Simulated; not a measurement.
**GeN+ (singlet): wave-function methods side by side at distance Ge1–N2 = 2.634 Å, 6-31G**

One table from this session's results is given with a row withheld; the runs are named, their logs left out.

Method: 6-31G, core rule «outside noble gas», up to 15 orbitals frozen; program: unnamed code, Gaussian basis.

The runs, in order: UHF; CCSD(T) on RHF; CCSD(T) on UHF; BCCD(T) on RHF; CISD; CCSDT(Q) on RHF; CCSDT(Q) on UHF; CCSDTQ on RHF; CASSCF and MRCISD+Q, 2 electrons in 2 orbitals; CASSCF and NEVPT2, 2 electrons in 2 orbitals; CASSCF and MRCISD+Q, 8 electrons in 8 orbitals; CASSCF and NEVPT4(SD), 8 electrons in 8 orbitals; CASSCF and NEVPT2, 8 electrons in 8 orbitals; Full CI; Full CI in the symmetry of the determinant.

37 further runs of the same task are left out: 5 for a known fault of the program, 1 for a mislabelled method, 29 that didn't finish, 2 set aside as unsound or not needed.

## What is computed

The geometry derives from a PBE0/def2-TZVP stationary point (not a proven minimum). One bond is set to the value named and the two fragments are kept rigid. No spin-orbit coupling is included. The filled d shell of Ge may be among the frozen orbitals whatever the setting's name suggests; the logs give the count.

2 atoms, charge 1, spin multiplicity 1.

Atoms are counted from 1 here; the program's logs count them from 0.

No contacts short enough for the rule that draws bonds.

Set-up of the first run:

in.yaml

```yaml
crystal:
  periodic: [false, false, false]
  atoms:
    - {symbol: Ge, position_ang: [0.000000, 0.000000, 0.000000]}
    - {symbol: N, position_ang: [0.000000, 0.000000, 2.634000]}
basis:
  gaussian: {orbitals: 6-31G}
total_charge: 1
magnetization: {spin_polarized: true, initial_magnetization: 0}
hamiltonian: {xc: hf}
output: {orbitals: {seedname: orbitals}}
```

Command:

```
$ dft run in.yaml --threads 1 --pin off --events-out ev --progress --plain --max-ram 2393MiB
```

Steps of the session up to this table: UHF; CCSD(T) on RHF; CCSD(T) on UHF; BCCD(T) on RHF; CISD; CCSDT(Q) on RHF; CCSDT(Q) on UHF; CCSDTQ on RHF; CASSCF and MRCISD+Q, 2 electrons in 2 orbitals; CASSCF and NEVPT2, 2 electrons in 2 orbitals; CASSCF and MRCISD+Q, 8 electrons in 8 orbitals; CASSCF and NEVPT4(SD), 8 electrons in 8 orbitals; CASSCF and NEVPT2, 8 electrons in 8 orbitals; Full CI; Full CI in the symmetry of the determinant.

One of the session's tables, all rows but one given; the rest of the session is left out.

```
            method  from FCI (meV)
               RHF               ?
              RMP2         +1764.1
              CISD         +1005.7
             RCCSD          +589.2
          RCCSD(T)          +352.0
           BCCD(T)          +359.3
            RCCSDT          +169.8
         RCCSDT(Q)           -49.5
           RCCSDTQ           +11.4
    CASSCF valence         +1434.4
    NEVPT2 valence          +365.8
NEVPT4(SD) valence           +38.9
    MRCISD valence           +37.5
  MRCISD+Q valence            +1.0
               FCI               0
```

Q: Estimate the row for RHF from the others.

**Answer.** from FCI (meV): +5091.6. In the column «from FCI (meV)» it is the highest.

Not comparable, so not listed: CASSCF and MRCISD+Q, 2 electrons in 2 orbitals (they don't share determinant, frozen orbitals or solution with the rows shown, or repeat one).

Caveats from the session: The report flags that the cluster equations may have other roots. Left out of the table: CASSCF pair, NEVPT2 pair (the active space lost an orbital or holds another state than full CI finds). Left out of the table: UHF, UMP2, UCCSD, UCCSD(T), UCCSDT, UCCSDT(Q) (another determinant or state than the rows shown). The program flags RCCSD(T), BCCD(T), RCCSDT(Q), RCCSDTQ as in doubt, so those rows may rest on another solution; read them beside their warnings. RCCSDT(Q) falls below full CI, which methods that aren't variational can do. Warnings in the runs' records: large orbital response, passed over end.

Time and hardware: 15 timed runs behind this (inputs of 2 atoms) took 1.9 s to 4.4 min of wall time each (median 6.5 s), on one thread of Arm Neoverse V1. For example: BCCD(T)/6-31G, 6.5 s; CCSD(T)/6-31G (2 runs), 7 to 35 s each; CCSDT(Q)/6-31G (2 runs), 8.5 to 56 s each; CCSDTQ/6-31G, 80 s. Each time covers all that its run computed. The hosts were shared, and the program was a development build.
